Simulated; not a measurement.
# WNH+ (quartet): from Hartree-Fock to the top rungs at a displaced geometry (v2), def2-SVP

One table from this session's results is given with a row withheld; the runs are named, their logs left out.

Computed with an electronic-structure code, Gaussian basis. Level: def2-SVP, core rule «outside noble gas», up to 5 orbitals frozen.

The runs, in order: UHF; CCSD(T) on ROHF; CCSD(T) on UHF; CISD; CCSDT(Q) on ROHF; CCSDT(Q) on UHF.

13 further runs of the same task are left out: 6 that didn't finish, 7 set aside as unsound or not needed.

### What is computed

The geometry is a PBE0/def2-TZVP stationary point (not a proven minimum) with its atoms shifted at random (size 0.100 Å). No spin-orbit coupling is included. Elements past krypton take def2 core potentials.

3 atoms, charge 1, spin multiplicity 4.

Atoms are counted from 1 here; the program's logs count them from 0.

Bond lengths: W1–N2 1.678 Å, N2–H3 1.030 Å. Angles: W1–N2–H3 169.9°.

Set-up of the first run:

in.yaml reads:

```yaml
crystal:
  periodic: [false, false, false]
  atoms:
    - {symbol: W, position_ang: [0.084376, 0.005225, 1.455056]}
    - {symbol: N, position_ang: [-0.080498, 0.013599, -0.214371]}
    - {symbol: H, position_ang: [-0.003878, -0.018825, -1.240685]}
basis:
  gaussian: {orbitals: def2-SVP}
total_charge: 1
magnetization: {spin_polarized: true, initial_magnetization: 3}
hamiltonian: {xc: hf}
output: {orbitals: {seedname: orbitals}}
```

Run with:

```bash
> dft run in.yaml --threads 1 --pin off --events-out ev --progress --plain --max-ram 2393MiB
```

Steps of the session up to this table: UHF; CCSD(T) on ROHF; CCSD(T) on UHF; CISD; CCSDT(Q) on ROHF; CCSDT(Q) on UHF.

One table of the session follows, with a row left open; its other results are not shown here.

| method | from RCCSDT(Q) (kcal/mol) |
| --- | --- |
| ROHF | +196.47 |
| UHF | +180.70 |
| RMP2 | +6.88 |
| UMP2 | +24.20 |
| RCCSD | +10.97 |
| UCCSD | +8.43 |
| RCCSD(T) | +0.41 |
| UCCSD(T) | +0.21 |
| RCCSDT | ? |
| UCCSDT | -1.47 |
| RCCSDT(Q) | 0 |
| UCCSDT(Q) | -2.48 |

Estimate the missing values for RCCSDT.

**Answer.** from RCCSDT(Q) (kcal/mol): +0.32. In the column «from RCCSDT(Q) (kcal/mol)» it lies between UCCSD(T) (+0.21) and RCCSD(T) (+0.41).

Not comparable, so not listed: CISD (they don't share determinant, frozen orbitals or solution with the rows shown, or repeat one).

Caveats from the session: The determinant is far from a pure spin state, so its energy mixes those of several spin states (harmless only where they are near-degenerate, as at dissociation). Warnings: spin contamination. Restricted and unrestricted rows rest on different reference determinants; where their highest levels disagree by more than a few hundredths of an eV, they describe different states and don't form one ladder.

Timing: 6 timed runs behind this (inputs of 3 atoms) took 1.4 to 33 s of wall time each (median 10 s), on one thread of Intel Xeon 6975P-C. Among them: CCSD(T)/def2-SVP (2 runs), 3.8 to 4.9 s each; CCSDT(Q)/def2-SVP (2 runs), 29 to 33 s each. Each time covers all that its run computed. The hosts were shared, and the program was a development build.
